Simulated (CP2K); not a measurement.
# SnH2O2 (SMILES [OH][Sn][OH]): PBE/DZVP-MOLOPT-SR-GTH (core potential)

Aim: the energy change on altering one bond length of SnH2O2 at PBE/DZVP-MOLOPT-SR-GTH (core potential), from 2 runs. 

The calculation is run with CP2K 2026.2.

## (1) The structure to begin with

SnH2O2: 5 atoms, total charge 0, spin state singlet. As SMILES, `[OH][Sn][OH]`. Geometry: relaxed at PBE0-D4/def2-TZVP. This is one conformer, not always the lowest.

Bond lengths: O1–Sn2 1.987 Å, Sn2–O3 1.966 Å, O1–H4 0.960 Å, O3–H5 0.964 Å. Angles: O1–Sn2–O3 91.9°, Sn2–O1–H4 116.9°, Sn2–O3–H5 111.9°.

## (2) A single-point energy at PBE/DZVP-MOLOPT-SR-GTH (core potential)

calc.inp reads:

```
&force_eval
   method QUICKSTEP
   &dft
      basis_set_file_name BASIS_MOLOPT
      potential_file_name GTH_POTENTIALS
      # Quickstep
      &qs
         method GPW
         eps_default 1.0E-10
      &end
      # real-space grids
      &mgrid
         cutoff 400
         rel_cutoff 50
         ngrids 4
      &end
      &poisson
         periodic NONE
         poisson_solver MULTIPOLE
      &end
      &scf
         scf_guess ATOMIC
         eps_scf 1.0E-06
         max_scf 150
         added_mos 3
         &diagonalization
            algorithm STANDARD
         &end
         &mixing
            method PULAY_MIXING
            alpha 0.3
            nbuffer 8
         &end
      &end
      # exchange and correlation
      &xc
         &xc_functional PBE
         &end
      &end
      # extra output
      &print
         &moments
            periodic F
            reference COM
            max_moment 1
         &end
         &mo ON
            energies T
            occupation_numbers T
            ndigits 6
            &each
               qs_scf 0
            &end
            add_last NUMERIC
         &end
         &hirshfeld OFF
         &end
      &end
   &end
   &subsys
      &cell
         abc 10.5 8.6 8.6
         periodic NONE
      &end
      &coord
         O      4.435400     4.602200     3.701450
         Sn     5.266000     3.480500     5.116150
         O      6.981500     4.427300     4.951350
         H      3.518500     4.418800     3.483850
         H      6.946900     5.119500     4.281950
      &end
      &kind O
         basis_set DZVP-MOLOPT-SR-GTH-q6
         potential GTH-PBE-q6
      &end
      &kind Sn
         basis_set DZVP-MOLOPT-SR-GTH-q4
         potential GTH-PBE-q4
      &end
      &kind H
         basis_set DZVP-MOLOPT-SR-GTH-q1
         potential GTH-PBE-q1
      &end
   &end
&end

&global
   project_name calc
   run_type ENERGY
   print_level MEDIUM
&end
```

On the command line:

```console
$ OMP_NUM_THREADS=1 cp2k.psmp -i calc.inp -o calc.out
```

What it wrote, cut to the lines that bear on the results:

```text
CP2K| version string:                                       CP2K version 2026.2
[...]
 GLOBAL| Method name                                                        CP2K
[...]
 GLOBAL| Run type                                                         ENERGY
[...]
 DFT| Spin restricted Kohn-Sham (RKS) calculation                            RKS
 DFT| Multiplicity                                                             1
[...]
 DFT| Charge                                                                   0
[...]
 FUNCTIONAL| PBE:
 QS| Method:                                                                 GPW
[...]
 QS| Density cutoff [a.u.]:                                                200.0
[...]
 QS| Relative density cutoff [a.u.]:                                        25.0
[...]
                             - Atoms:                                          5
[...]
                             - Spherical basis functions:                     49
[...]
 Number of electrons:                                                         18
[...]
     1 NoMix/Diag. 0.30E+00    1.0     0.70486593       -36.3451521832 -3.63E+01
[...]
    16 Pulay/Diag. 0.30E+00    1.0     0.00000073       -36.7246828706  3.03E-06
  *** SCF run converged in    16 steps ***
[...]
  Overlap energy of the core charge distribution:               0.00000019331747
  Self energy of the core charge distribution:                -93.33372020529364
  Core Hamiltonian energy:                                     26.33286157649764
  Hartree energy:                                              39.01705567295543
  Exchange-correlation energy:                                 -8.74088010803201
  Total energy:                                               -36.72468287055512
[...]
                     Mulliken Population Analysis
 #  Atom  Element  Kind  Atomic population                           Net charge
       1     O        1          6.554959                             -0.554959
       2     Sn       2          3.162635                              0.837365
       3     O        1          6.560556                             -0.560556
       4     H        3          0.869378                              0.130622
       5     H        3          0.852472                              0.147528
 # Total charge                             18.000000                  0.000000
[...]
  Dipole moment [Debye]
    X= -0.2203505E+01 Y= -0.1220919E+01 Z=  0.2194158E+00  Total=      2.5286795
 ENERGY| Total FORCE_EVAL ( QS ) energy [hartree]            -36.724682870555121
[...]
```

Wall time 17 s (1 thread of Arm Neoverse V1, shared host); peak memory 1 GiB.

## (3) The distorted shape, same level

molecule.xyz reads:

```xyz
5

O     -3.042928    -0.958375    -0.416037
Sn    -2.212328    -2.080075     0.998663
O      1.561800     0.002900     0.636100
H     -3.959828    -1.141775    -0.633637
H      1.527200     0.695100    -0.033300
```

molecule.inp reads:

```
&FORCE_EVAL
   METHOD QUICKSTEP
   &DFT
      BASIS_SET_FILE_NAME BASIS_MOLOPT
      POTENTIAL_FILE_NAME GTH_POTENTIALS
      &QS
         METHOD GPW
         EPS_DEFAULT 1.0E-10
      &END QS
      ! real-space grids
      &MGRID
         CUTOFF 400
         REL_CUTOFF 50
         NGRIDS 4
      &END MGRID
      &POISSON
         PERIODIC NONE
         POISSON_SOLVER MULTIPOLE
      &END POISSON
      &SCF
         SCF_GUESS ATOMIC
         EPS_SCF 1.0E-06
         MAX_SCF 150
         ADDED_MOS 5
         &DIAGONALIZATION
            ALGORITHM STANDARD
         &END DIAGONALIZATION
         &MIXING
            METHOD PULAY_MIXING
            ALPHA 0.3
            NBUFFER 8
         &END MIXING
      &END SCF
      &XC
         &XC_FUNCTIONAL PBE
         &END XC_FUNCTIONAL
      &END XC
      &PRINT
         &MOMENTS
            PERIODIC F
            REFERENCE COM
            MAX_MOMENT 1
         &END MOMENTS
         &MO ON
            ENERGIES T
            OCCUPATION_NUMBERS T
            NDIGITS 6
            &EACH
               QS_SCF 0
            &END EACH
            ADD_LAST NUMERIC
         &END MO
         &HIRSHFELD OFF
         &END HIRSHFELD
      &END PRINT
   &END DFT
   ! atoms, cell and kinds
   &SUBSYS
      &CELL
         ABC 12.5 9.8 8.6
         PERIODIC NONE
      &END CELL
      &TOPOLOGY
         COORD_FILE_NAME molecule.xyz
         COORD_FILE_FORMAT XYZ
         &CENTER_COORDINATES
         &END CENTER_COORDINATES
      &END TOPOLOGY
      &KIND O
         BASIS_SET DZVP-MOLOPT-SR-GTH-q6
         POTENTIAL GTH-PBE-q6
      &END KIND
      &KIND Sn
         BASIS_SET DZVP-MOLOPT-SR-GTH-q4
         POTENTIAL GTH-PBE-q4
      &END KIND
      &KIND H
         BASIS_SET DZVP-MOLOPT-SR-GTH-q1
         POTENTIAL GTH-PBE-q1
      &END KIND
   &END SUBSYS
&END FORCE_EVAL

&GLOBAL
   PROJECT_NAME molecule
   RUN_TYPE ENERGY
   PRINT_LEVEL MEDIUM
&END GLOBAL
```

On the command line:

```console
$ OMP_NUM_THREADS=1 cp2k.psmp molecule.inp > molecule.out
```

What it wrote, cut to the lines that bear on the results:

```text
CP2K| version string:                                       CP2K version 2026.2
[...]
 GLOBAL| Method name                                                        CP2K
[...]
 GLOBAL| Run type                                                         ENERGY
[...]
 DFT| Spin restricted Kohn-Sham (RKS) calculation                            RKS
 DFT| Multiplicity                                                             1
[...]
 DFT| Charge                                                                   0
[...]
 FUNCTIONAL| PBE:
 QS| Method:                                                                 GPW
[...]
 QS| Density cutoff [a.u.]:                                                200.0
[...]
 QS| Relative density cutoff [a.u.]:                                        25.0
[...]
                             - Atoms:                                          5
[...]
                             - Spherical basis functions:                     49
[...]
 Number of electrons:                                                         18
[...]
     1 NoMix/Diag. 0.30E+00    1.3     0.70326343       -36.2135197838 -3.62E+01
[...]
    59 Pulay/Diag. 0.30E+00    1.4     0.00000074       -36.5813430138  1.20E-05
  *** SCF run converged in    59 steps ***
[...]
  Overlap energy of the core charge distribution:               0.00000011330721
  Self energy of the core charge distribution:                -93.33372020529364
  Core Hamiltonian energy:                                     26.04104340494180
  Hartree energy:                                              39.30917800424145
  Exchange-correlation energy:                                 -8.59784433096944
  Total energy:                                               -36.58134301377262
[...]
                     Mulliken Population Analysis
 #  Atom  Element  Kind  Atomic population                           Net charge
       1     O        1          6.512434                             -0.512434
       2     Sn       2          3.256866                              0.743134
       3     O        1          6.452145                             -0.452145
       4     H        3          0.855867                              0.144133
       5     H        3          0.922687                              0.077313
 # Total charge                             18.000000                  0.000000
[...]
 ENERGY| Total FORCE_EVAL ( QS ) energy [hartree]            -36.581343013772617
[...]
```

It took 80 s on 1 thread of Arm Neoverse V1, shared host; peak memory 1.4 GiB.

## (4) Results

Level: PBE/DZVP-MOLOPT-SR-GTH (core potential).

| quantity | value |
| --- | --- |
| first shape: total energy | -36.72468 Eh |
| first shape: dipole moment | 2.53 D |
| first shape: HOMO energy | -6.31 eV |
| first shape: LUMO energy | -2.57 eV |
| first shape: HOMO–LUMO gap | 3.73 eV |
| distorted shape: total energy | -36.58134 Eh |
| distorted shape: dipole moment | 8.46 D |
| distorted shape: HOMO energy | -4.33 eV |
| distorted shape: LUMO energy | -4.21 eV |
| distorted shape: HOMO–LUMO gap | 0.13 eV |
| energy change with the Sn2–O3 bond stretched from 1.966 to 4.326 Å | 3.900 eV |

In words: One bond (distorted shape) is far stretched, which a spin-restricted single reference describes badly; a broken-symmetry solution may lie lower. With the Sn2–O3 bond stretched from 1.966 to 4.326 Å the energy rises by 3.90 eV (90 kcal/mol). The first shape isn't relaxed at this level, so the change isn't measured from a minimum. A restricted reference can't describe the breaking bond well at this length.
